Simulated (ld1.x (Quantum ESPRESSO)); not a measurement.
**Yb: a TM potential and its near relatives**

One potential is built and tested. Then a few of its settings are changed, to learn what that costs or gains.

Program: ld1.x (Quantum ESPRESSO) 7.5. Reference atom: PBE, scalar-relativistic, spherical and spin-unpolarised. All values are calculated.

1 further run of the same task is left out (it didn't finish).

**1. Starting point**

The settings as typed:

- element: ytterbium (Yb, Z = 70)
- type: norm-conserving Troullier–Martins (Kleinman–Bylander form)
- frozen core: [Kr] 4d10 5s2
- valence charge: 22
- reference configuration: 4f13 5p6 5d0 6s0 6p0 (charge +3)
- partial waves: 6s (bound, empty): rc 2.30 bohr; 5p (bound): rc 1.50 bohr; 5d (bound, empty): rc 2.25 bohr; 4f (bound): rc 1.10 bohr
- local potential: all-electron potential smoothed inside 1.00 bohr (lloc = -1)
- core correction: Bessel-smoothed model core inside 0.55 bohr

An earlier all-electron run gives the scale for the radii.

All-electron outer shells of the reference configuration (PBE, scalar-relativistic, ld1.x):

| shell | level (eV) | outermost node (bohr) | outermost maximum (bohr) |
| --- | --- | --- | --- |
| 4d | -211.82 | 0.24 | 0.49 |
| 5s | -85.77 | 0.58 | 1.07 |
| 5p | -57.10 | 0.62 | 1.21 |
| 4f | -36.00 | – | 0.48 |
| 5d | -25.06 | 0.70 | 1.67 |
| 6s | -24.25 | 1.41 | 2.66 |
| 6p | -18.02 | 1.66 | 3.16 |

**2. Generation of the first potential**

Yb.in reads:

```
 &input
   title='Yb', zed=70., rel=1, dft='PBE', iswitch=3,
   config='[Xe] 4f13 5d0 6s0 6p0',
   nld=4, rlderiv=2.50, eminld=-6.0, emaxld=5.0, deld=0.02
 /
 &inputp
   pseudotype=2, tm=.true., lloc=-1, rcloc=1.00,
   nlcc=.true., new_core_ps=.true., rcore=0.55,
   file_pseudopw='Yb.UPF', file_wfcaegen='ae.wfc', file_wfcncgen='nc.wfc', file_beta='beta', file_chi='chi'
 /
4
6S  1  0   0.00   0.00  2.30  2.30  0.0
5P  2  1   6.00   0.00  1.50  1.50  0.0
5D  3  2   0.00   0.00  2.25  2.25  0.0
4F  4  3  13.00   0.00  1.10  1.10  0.0
 &test
   configts(1)='4f13 5p6 5d0 6s0 6p0'
 /
```

Started as:

```sh
$ ld1.x < Yb.in > Yb.out
```

What the program wrote to Yb.out (without the banner and most projector matrices):

```text
     Program LD1 v.7.5
     --------------------------- All-electron run ----------------------------

     Yb
     scalar relativistic calculation

     atomic number is 70.00
     dft =PBE   lsd =0 sic =0 latt =0  beta=0.20 tr2=1.0E-14
     Exchange-correlation= PBE
                           (   1   4   3   4   0   0   0)
     mesh =1269 r(mesh) =  99.63413 a.u. xmin = -7.00 dx = 0.01250
     1 Ry =  13.60569312 eV, c = 137.03599908

     n l     nl                  e(Ry)          e(Ha)          e(eV)
     1 0     1S 1( 2.00)     -4503.9404     -2251.9702    -61279.2304
     2 0     2S 1( 2.00)      -765.1420      -382.5710    -10410.2879
     2 1     2P 1( 6.00)      -674.5713      -337.2856     -9178.0100
     3 0     3S 1( 2.00)      -174.4276       -87.2138     -2373.2087
     3 1     3P 1( 6.00)      -147.1312       -73.5656     -2001.8225
     4 0     4S 1( 2.00)       -36.3303       -18.1651      -494.2986
     4 1     4P 1( 6.00)       -27.3648       -13.6824      -372.3170
     3 2     3D 1(10.00)      -113.9212       -56.9606     -1549.9766
     5 0     5S 1( 2.00)        -6.3040        -3.1520       -85.7699
     5 1     5P 1( 6.00)        -4.1969        -2.0984       -57.1011
     4 2     4D 1(10.00)       -15.5685        -7.7843      -211.8207
     4 3     4F 1(13.00)        -2.6456        -1.3228       -35.9946
     5 2     5D 1( 0.00)        -1.8420        -0.9210       -25.0614
     6 0     6S 1( 0.00)        -1.7821        -0.8910       -24.2465
     6 1     6P 1( 0.00)        -1.3243        -0.6621       -18.0177

     final scf error:  1.3E-15 reached in  30 iterations

     Etot =  -28116.284060 Ry,  -14058.142030 Ha, -382541.532678 eV

     Ekin =   30645.250653 Ry,   15322.625326 Ha,  416949.876062 eV
     Encl =  -69052.856072 Ry,  -34526.428036 Ha, -939511.968983 eV
     Eh   =   10874.793109 Ry,    5437.396555 Ha,  147959.097822 eV
     Exc  =    -583.471750 Ry,    -291.735875 Ha,   -7938.537578 eV

     normalization and overlap integrals

     s(1S/1S) =  1.000000  <r> =   0.0197  <r2> =    0.0005  r(max) =   0.0123
     s(2S/2S) =  1.000000  <r> =   0.0833  <r2> =    0.0082  r(max) =   0.0708
     s(2P/2P) =  1.000000  <r> =   0.0741  <r2> =    0.0067  r(max) =   0.0572
     s(3S/3S) =  1.000000  <r> =   0.2167  <r2> =    0.0537  r(max) =   0.1997
     s(3P/3P) =  1.000000  <r> =   0.2162  <r2> =    0.0542  r(max) =   0.1972
     s(4S/4S) =  1.000000  <r> =   0.4875  <r2> =    0.2684  r(max) =   0.4557
     s(4P/4P) =  1.000000  <r> =   0.5177  <r2> =    0.3050  r(max) =   0.4790
     s(3D/3D) =  1.000000  <r> =   0.1961  <r2> =    0.0451  r(max) =   0.1595
     s(5S/5S) =  1.000000  <r> =   1.1859  <r2> =    1.5811  r(max) =   1.0661
     s(5P/5P) =  1.000000  <r> =   1.3901  <r2> =    2.1888  r(max) =   1.2080
     s(4D/4D) =  1.000000  <r> =   0.5587  <r2> =    0.3623  r(max) =   0.4912
     s(4F/4F) =  1.000000  <r> =   0.7321  <r2> =    0.7014  r(max) =   0.4790
     s(5D/5D) =  1.000000  <r> =   2.0510  <r2> =    4.8623  r(max) =   1.6720
     s(6S/6S) =  1.000000  <r> =   2.8874  <r2> =    9.2801  r(max) =   2.6552
     s(6P/6P) =  1.000000  <r> =   3.4532  <r2> =   13.3107  r(max) =   3.1629

     ------------------------ End of All-electron run ------------------------

     --------------------- Generating NC pseudopotential ---------------------

      Generating local potential from pseudized AE potential:
      Matching radius rcloc =   1.0000

      Local pseudo, rcloc= 1.002 Estimated cut-off energy=    24.09 Ry

      Computing core charge for nlcc:

       r > 0.56 : true rho core
      Core charge pseudized with two Bessel functions
      Integrated core pseudo-charge :  27.12

      Wfc   6S  rcut= 2.285  Using Troullier-Martins method

      Wfc   5P  rcut= 1.494  Using Troullier-Martins method

      Wfc   5D  rcut= 2.229  Using Troullier-Martins method

      Wfc   4F  rcut= 1.107  Using Troullier-Martins method

     ------------------- End of pseudopotential generation -------------------

     [... the all-electron block is printed once more ...]


     Computing logarithmic derivative in   2.50998
     Computing logarithmic derivative in   2.50998
     Computing the partial wave expansion
     R is outside the sphere for l=    0 j= 0.00
     R is outside the sphere for l=    1 j= 0.00
     R is outside the sphere for l=    2 j= 0.00
     R is outside the sphere for l=    3 j= 0.00

     ---------------------- Testing the pseudopotential ----------------------

     Yb
     scalar relativistic calculation

     atomic number is 70.00   valence charge is 22.00
     dft =PBE   lsd =0 sic =0 latt =0  beta=0.20 tr2=1.0E-14
     mesh =1269 r(mesh) =  99.63413 xmin = -7.00 dx = 0.01250

     n l     nl             e AE (Ry)        e PS (Ry)    De AE-PS (Ry)
     4 3     4F   1(13.00)       -2.64555       -2.64554       -0.00001
     2 1     5P   1( 6.00)       -4.19685       -4.19688        0.00003
     3 2     5D   1( 0.00)       -1.84198       -1.84198        0.00000
     1 0     6S   1( 0.00)       -1.78208       -1.78208       -0.00000
     3 1     6P   1( 0.00)       -1.32428       -1.37925        0.05497  !

     eps = 8.1E-15  iter =  9

     Etot =  -28116.284060 Ry,  -14058.142030 Ha, -382541.532678 eV
     Etotps =  -506.970144 Ry,    -253.485072 Ha,   -6897.680196 eV

     Ekin =     546.014790 Ry,     273.007395 Ha,    7428.909674 eV
     Encl =   -1046.160467 Ry,    -523.080233 Ha,  -14233.738270 eV
     Ehrt =     346.983285 Ry,     173.491643 Ha,    4720.948095 eV
     Ecxc =    -164.416631 Ry,     -82.208315 Ha,   -2237.002221 eV
     (Ecc =    -105.949631 Ry,     -52.974816 Ha,   -1441.518170 eV)
     Epseu=    -189.391121 Ry,     -94.695561 Ha,   -2576.797475 eV

     ---------------------- End of pseudopotential test ----------------------
```

Run time: 5.3 s. Hardware: 1 thread, shared host. This counts the later configuration tests of the new file too.

Partial waves on a coarse radial grid (AE all-electron, PS pseudo):

```tsv
r (bohr)	4f AE	4f PS
0.115	0.1748	0.0205
0.230	0.6869	0.2463
0.345	1.0566	0.7666
0.460	1.1795	1.2314
0.575	1.1446	1.3327
0.690	1.0412	1.1703
0.805	0.9182	0.9627
0.920	0.7978	0.8040
1.035	0.6883	0.6884
1.150	0.5919	0.5919
1.265	0.5084	0.5084
1.380	0.4364	0.4364
1.495	0.3747	0.3747
1.610	0.3218	0.3218
1.725	0.2764	0.2764
1.840	0.2376	0.2376
1.955	0.2043	0.2043
2.070	0.1758	0.1758
2.185	0.1513	0.1513
2.300	0.1303	0.1303
2.415	0.1123	0.1123
2.530	0.0967	0.0967
2.645	0.0834	0.0834
2.760	0.0719	0.0719
2.875	0.0619	0.0619
2.990	0.0533	0.0533
```

**3. Transferability test**

Yb.test.in reads:

```
 &input
   title='Yb', zed=70., rel=1, dft='PBE', iswitch=2,
   config='[Xe] 4f13 5d0 6s0 6p0'
 /
 &test
   file_pseudo='Yb.UPF', nconf=8,
   configts(1)='4f13 5p6 5d0 6s0 6p0',
   configts(2)='4f14 5p6 5d0 6s2 6p0',
   configts(3)='4f14 5p6 5d0 6s1 6p0',
   configts(4)='4f14 5p6 5d0 6s0 6p0',
   configts(5)='4f14 5p6 5d0 6s1 6p1',
   configts(6)='4f12 5p6 5d0 6s0 6p0',
   configts(7)='4f14 5p6 5d0 6s1.5 6p0',
   configts(8)='4f14 5p6 5d0.5 6s1.5 6p0'
 /
```

Started as:

```sh
$ ld1.x < Yb.test.in > Yb.test.out
```

Yb.test.out, the pseudopotential blocks, each with the warnings that came before it:

```text
     ---------------------- Testing the pseudopotential ----------------------

     Yb
     scalar relativistic calculation

     atomic number is 70.00   valence charge is 22.00
     dft =PBE   lsd =0 sic =0 latt =0  beta=0.20 tr2=1.0E-14
     mesh =1269 r(mesh) =  99.63413 xmin = -7.00 dx = 0.01250

     n l     nl             e AE (Ry)        e PS (Ry)    De AE-PS (Ry)
     4 3     4F   1(13.00)       -2.64555       -2.64554       -0.00001
     2 1     5P   1( 6.00)       -4.19685       -4.19688        0.00002
     3 2     5D   1( 0.00)       -1.84198       -1.84198        0.00000
     1 0     6S   1( 0.00)       -1.78208       -1.78208       -0.00000
     3 1     6P   1( 0.00)       -1.32428       -1.37925        0.05497  !

     eps = 7.1E-15  iter =  6

     Etot =  -28116.284060 Ry,  -14058.142030 Ha, -382541.532677 eV
     Etotps =  -506.970138 Ry,    -253.485069 Ha,   -6897.680124 eV

     Ekin =     546.014797 Ry,     273.007398 Ha,    7428.909766 eV
     Encl =   -1046.160465 Ry,    -523.080232 Ha,  -14233.738240 eV
     Ehrt =     346.983283 Ry,     173.491642 Ha,    4720.948071 eV
     Ecxc =    -164.416631 Ry,     -82.208315 Ha,   -2237.002219 eV
     (Ecc =    -105.949631 Ry,     -52.974816 Ha,   -1441.518170 eV)
     Epseu=    -189.391123 Ry,     -94.695562 Ha,   -2576.797502 eV

     ---------------------- End of pseudopotential test ----------------------

     BEWARE! Errors in PS-KS equations
     Warning: n=1, l=0 expected 0 nodes, found 1
     Warning: n=2, l=1 expected 0 nodes, found 1
     Warning: n=3, l=1 expected 1 nodes, found 3
     ---------------------- Testing the pseudopotential ----------------------

     Yb
     scalar relativistic calculation

     atomic number is 70.00   valence charge is 22.00
     dft =PBE   lsd =0 sic =0 latt =0  beta=0.20 tr2=1.0E-14
     mesh =1269 r(mesh) =  99.63413 xmin = -7.00 dx = 0.01250

     n l     nl             e AE (Ry)        e PS (Ry)    De AE-PS (Ry)
     4 3     4F   1(14.00)       -0.22136       -0.00000       -0.22136  !
     2 1     5P   1( 6.00)       -2.01541       -2.50556        0.49015  !
     3 2     5D   1( 0.00)       -0.04894       -0.04894        0.00000
     1 0     6S   1( 2.00)       -0.28800       -0.39056        0.10257  !
     3 1     6P   1( 0.00)       -0.08127       -0.08127        0.00000

     eps = 5.4E-15  iter =102

     Etot =  -28119.618122 Ry,  -14059.809061 Ha, -382586.894904 eV
     Etotps =  -121.764125 Ry,     -60.882062 Ha,   -1656.685312 eV
     dEtot_ae =      -3.334062 Ry
     dEtot_ps =     385.206014 Ry,   Delta E=    -388.540076 Ry

     Ekin =     -15.814493 Ry,      -7.907247 Ha,    -215.167142 eV
     Encl =       0.000000 Ry,       0.000000 Ha,       0.000000 eV
     Ehrt =       0.000000 Ry,       0.000000 Ha,       0.000000 eV
     Ecxc =    -105.949631 Ry,     -52.974816 Ha,   -1441.518170 eV
     (Ecc =    -105.949631 Ry,     -52.974816 Ha,   -1441.518170 eV)

     ---------------------- End of pseudopotential test ----------------------

     BEWARE! Errors in PS-KS equations
     ---------------------- Testing the pseudopotential ----------------------

     Yb
     scalar relativistic calculation

     atomic number is 70.00   valence charge is 22.00
     dft =PBE   lsd =0 sic =0 latt =0  beta=0.20 tr2=1.0E-14
     mesh =1269 r(mesh) =  99.63413 xmin = -7.00 dx = 0.01250

     n l     nl             e AE (Ry)        e PS (Ry)    De AE-PS (Ry)
     4 3     4F   1(14.00)       -0.71593       -1.28265        0.56672  !
     2 1     5P   1( 6.00)       -2.51482       -3.09746        0.58265  !
     3 2     5D   1( 0.00)       -0.47471       -0.61712        0.14241  !
     1 0     6S   1( 1.00)       -0.68165       -1.13139        0.44974  !
     3 1     6P   1( 0.00)       -0.40642       -0.12193       -0.28450  !

     eps = 4.1E-15  iter = 46

     Etot =  -28119.138079 Ry,  -14059.569039 Ha, -382580.363581 eV
     Etotps =  -510.045331 Ry,    -255.022665 Ha,   -6939.520247 eV
     dEtot_ae =      -2.854019 Ry
     dEtot_ps =      -3.075192 Ry,   Delta E=       0.221174 Ry

     Ekin =     558.340012 Ry,     279.170006 Ha,    7596.602864 eV
     Encl =   -1079.199221 Ry,    -539.599610 Ha,  -14683.253415 eV
     Ehrt =     372.285957 Ry,     186.142979 Ha,    5065.208486 eV
     Ecxc =    -166.084251 Ry,     -83.042126 Ha,   -2259.691352 eV
     (Ecc =    -105.949631 Ry,     -52.974816 Ha,   -1441.518170 eV)
     Epseu=    -195.387828 Ry,     -97.693914 Ha,   -2658.386830 eV

     ---------------------- End of pseudopotential test ----------------------

     ---------------------- Testing the pseudopotential ----------------------

     Yb
     scalar relativistic calculation

     atomic number is 70.00   valence charge is 22.00
     dft =PBE   lsd =0 sic =0 latt =0  beta=0.20 tr2=1.0E-14
     mesh =1269 r(mesh) =  99.63413 xmin = -7.00 dx = 0.01250

     n l     nl             e AE (Ry)        e PS (Ry)    De AE-PS (Ry)
     4 3     4F   1(14.00)       -1.29606       -1.28265       -0.01341  !
     2 1     5P   1( 6.00)       -3.09810       -3.09746       -0.00064
     3 2     5D   1( 0.00)       -0.98342       -0.98460        0.00118
     1 0     6S   1( 0.00)       -1.12126       -1.12756        0.00630  !
     3 1     6P   1( 0.00)       -0.76823       -0.77767        0.00944  !

     eps = 8.6E-15  iter = 11

     Etot =  -28118.238053 Ry,  -14059.119027 Ha, -382568.118113 eV
     Etotps =  -508.913941 Ry,    -254.456970 Ha,   -6924.126904 eV
     dEtot_ae =      -1.953994 Ry
     dEtot_ps =      -1.943802 Ry,   Delta E=      -0.010191 Ry

     Ekin =     559.471399 Ry,     279.735700 Ha,    7611.996171 eV
     Encl =   -1079.199221 Ry,    -539.599611 Ha,  -14683.253424 eV
     Ehrt =     372.285958 Ry,     186.142979 Ha,    5065.208501 eV
     Ecxc =    -166.084251 Ry,     -83.042126 Ha,   -2259.691352 eV
     (Ecc =    -105.949631 Ry,     -52.974816 Ha,   -1441.518170 eV)
     Epseu=    -195.387826 Ry,     -97.693913 Ha,   -2658.386800 eV

     ---------------------- End of pseudopotential test ----------------------

     BEWARE! Errors in PS-KS equations
     ---------------------- Testing the pseudopotential ----------------------

     Yb
     scalar relativistic calculation

     atomic number is 70.00   valence charge is 22.00
     dft =PBE   lsd =0 sic =0 latt =0  beta=0.20 tr2=1.0E-14
     mesh =1269 r(mesh) =  99.63413 xmin = -7.00 dx = 0.01250

     n l     nl             e AE (Ry)        e PS (Ry)    De AE-PS (Ry)
     4 3     4F   1(14.00)       -0.33766       -0.00000       -0.33766  !
     2 1     5P   1( 6.00)       -2.13514       -0.00001       -2.13513  !
     3 2     5D   1( 0.00)       -0.12793       -0.12793        0.00000
     1 0     6S   1( 1.00)       -0.35422       -0.85468        0.50046  !
     3 1     6P   1( 1.00)       -0.13168       -0.00000       -0.13168  !

     eps = 6.6E-15  iter =172

     Etot =  -28119.403492 Ry,  -14059.701746 Ha, -382583.974716 eV
     Etotps =  -106.804354 Ry,     -53.402177 Ha,   -1453.147261 eV
     dEtot_ae =      -3.119432 Ry
     dEtot_ps =     400.165785 Ry,   Delta E=    -403.285217 Ry

     Ekin =      -0.854722 Ry,      -0.427361 Ha,     -11.629091 eV
     Encl =       0.000000 Ry,       0.000000 Ha,       0.000000 eV
     Ehrt =       0.000000 Ry,       0.000000 Ha,       0.000000 eV
     Ecxc =    -105.949631 Ry,     -52.974816 Ha,   -1441.518170 eV
     (Ecc =    -105.949631 Ry,     -52.974816 Ha,   -1441.518170 eV)

     ---------------------- End of pseudopotential test ----------------------

     ---------------------- Testing the pseudopotential ----------------------

     Yb
     scalar relativistic calculation

     atomic number is 70.00   valence charge is 22.00
     dft =PBE   lsd =0 sic =0 latt =0  beta=0.20 tr2=1.0E-14
     mesh =1269 r(mesh) =  99.63413 xmin = -7.00 dx = 0.01250

     n l     nl             e AE (Ry)        e PS (Ry)    De AE-PS (Ry)
     4 3     4F   1(12.00)       -4.20091       -4.20980        0.00890  !
     2 1     5P   1( 6.00)       -5.40993       -5.41331        0.00337
     3 2     5D   1( 0.00)       -2.82914       -2.82791       -0.00124
     1 0     6S   1( 0.00)       -2.52617       -2.50969       -0.01649  !
     3 1     6P   1( 0.00)       -1.97182       -2.40888        0.43705  !

     eps = 4.1E-15  iter = 13

     Etot =  -28112.872967 Ry,  -14056.436484 Ha, -382495.122397 eV
     Etotps =  -503.556071 Ry,    -251.778035 Ha,   -6851.229371 eV
     dEtot_ae =       3.411093 Ry
     dEtot_ps =       3.414067 Ry,   Delta E=      -0.002975 Ry

     Ekin =     527.028153 Ry,     263.514076 Ha,    7170.583312 eV
     Encl =   -1007.982109 Ry,    -503.991055 Ha,  -13714.295249 eV
     Ehrt =     319.777792 Ry,     159.888896 Ha,    4350.798505 eV
     Ecxc =    -162.391687 Ry,     -81.195843 Ha,   -2209.451456 eV
     (Ecc =    -105.949631 Ry,     -52.974816 Ha,   -1441.518170 eV)
     Epseu=    -179.988220 Ry,     -89.994110 Ha,   -2448.864484 eV

     ---------------------- End of pseudopotential test ----------------------

     BEWARE! Errors in PS-KS equations
     ---------------------- Testing the pseudopotential ----------------------

     Yb
     scalar relativistic calculation

     atomic number is 70.00   valence charge is 22.00
     dft =PBE   lsd =0 sic =0 latt =0  beta=0.20 tr2=1.0E-14
     mesh =1269 r(mesh) =  99.63413 xmin = -7.00 dx = 0.01250

     n l     nl             e AE (Ry)        e PS (Ry)    De AE-PS (Ry)
     4 3     4F   1(14.00)       -0.45670       -0.00005       -0.45664  !
     2 1     5P   1( 6.00)       -2.25320       -3.80597        1.55277  !
     3 2     5D   1( 0.00)       -0.24924       -0.24924        0.00000
     1 0     6S   1( 1.50)       -0.47802       -0.56474        0.08672  !
     3 1     6P   1( 0.00)       -0.23627       -0.23627        0.00000

     eps = 3.8E-15  iter = 58

     Etot =  -28119.427341 Ry,  -14059.713670 Ha, -382584.299194 eV
     Etotps =  -129.633283 Ry,     -64.816642 Ha,   -1763.750674 eV
     dEtot_ae =      -3.143281 Ry
     dEtot_ps =     377.336855 Ry,   Delta E=    -380.480136 Ry

     Ekin =     -23.683652 Ry,     -11.841826 Ha,    -322.232504 eV
     Encl =       0.000000 Ry,       0.000000 Ha,       0.000000 eV
     Ehrt =       0.000000 Ry,       0.000000 Ha,       0.000000 eV
     Ecxc =    -105.949631 Ry,     -52.974816 Ha,   -1441.518170 eV
     (Ecc =    -105.949631 Ry,     -52.974816 Ha,   -1441.518170 eV)

     ---------------------- End of pseudopotential test ----------------------

     BEWARE! Errors in PS-KS equations
     ---------------------- Testing the pseudopotential ----------------------

     Yb
     scalar relativistic calculation

     atomic number is 70.00   valence charge is 22.00
     dft =PBE   lsd =0 sic =0 latt =0  beta=0.20 tr2=1.0E-14
     mesh =1269 r(mesh) =  99.63413 xmin = -7.00 dx = 0.01250

     n l     nl             e AE (Ry)        e PS (Ry)    De AE-PS (Ry)
     4 3     4F   1(14.00)       -0.21011       -0.00000       -0.21011  !
     2 1     5P   1( 6.00)       -2.00351       -0.03832       -1.96518  !
     3 2     5D   1( 0.50)       -0.04912       -0.00000       -0.04911  !
     1 0     6S   1( 1.50)       -0.28889       -0.63469        0.34580  !
     3 1     6P   1( 0.00)       -0.08650       -0.08650        0.00000

     eps = 4.4E-15  iter = 51

     Etot =  -28119.498494 Ry,  -14059.749247 Ha, -382585.267282 eV
     Etotps =  -107.131603 Ry,     -53.565802 Ha,   -1457.599719 eV
     dEtot_ae =      -3.214434 Ry
     dEtot_ps =     399.838535 Ry,   Delta E=    -403.052969 Ry

     Ekin =      -1.181972 Ry,      -0.590986 Ha,     -16.081549 eV
     Encl =       0.000000 Ry,       0.000000 Ha,       0.000000 eV
     Ehrt =       0.000000 Ry,       0.000000 Ha,       0.000000 eV
     Ecxc =    -105.949631 Ry,     -52.974816 Ha,   -1441.518170 eV
     (Ecc =    -105.949631 Ry,     -52.974816 Ha,   -1441.518170 eV)

     ---------------------- End of pseudopotential test ----------------------
```

5 tests gave no usable energy difference (4f14 5p6 5d0 6s2 6p0; 4f14 5p6 5d0 6s1 6p0; 4f14 5p6 5d0 6s1 6p1; 4f14 5p6 5d0 6s1.5 6p0; others).

Excitation and ionisation energies from 4f13 5p6 5d0 6s0 6p0, with the error of the potential.

| valence configuration | charge | ΔE all-electron (eV) | error AE − PS (meV) |
| --- | --- | --- | --- |
| 4f14 5p6 5d0 6s0 6p0 | +2 | -26.585 | -139 |
| 4f12 5p6 5d0 6s0 6p0 | +4 | 46.410 | -40 |

[end of part 1 of 2]
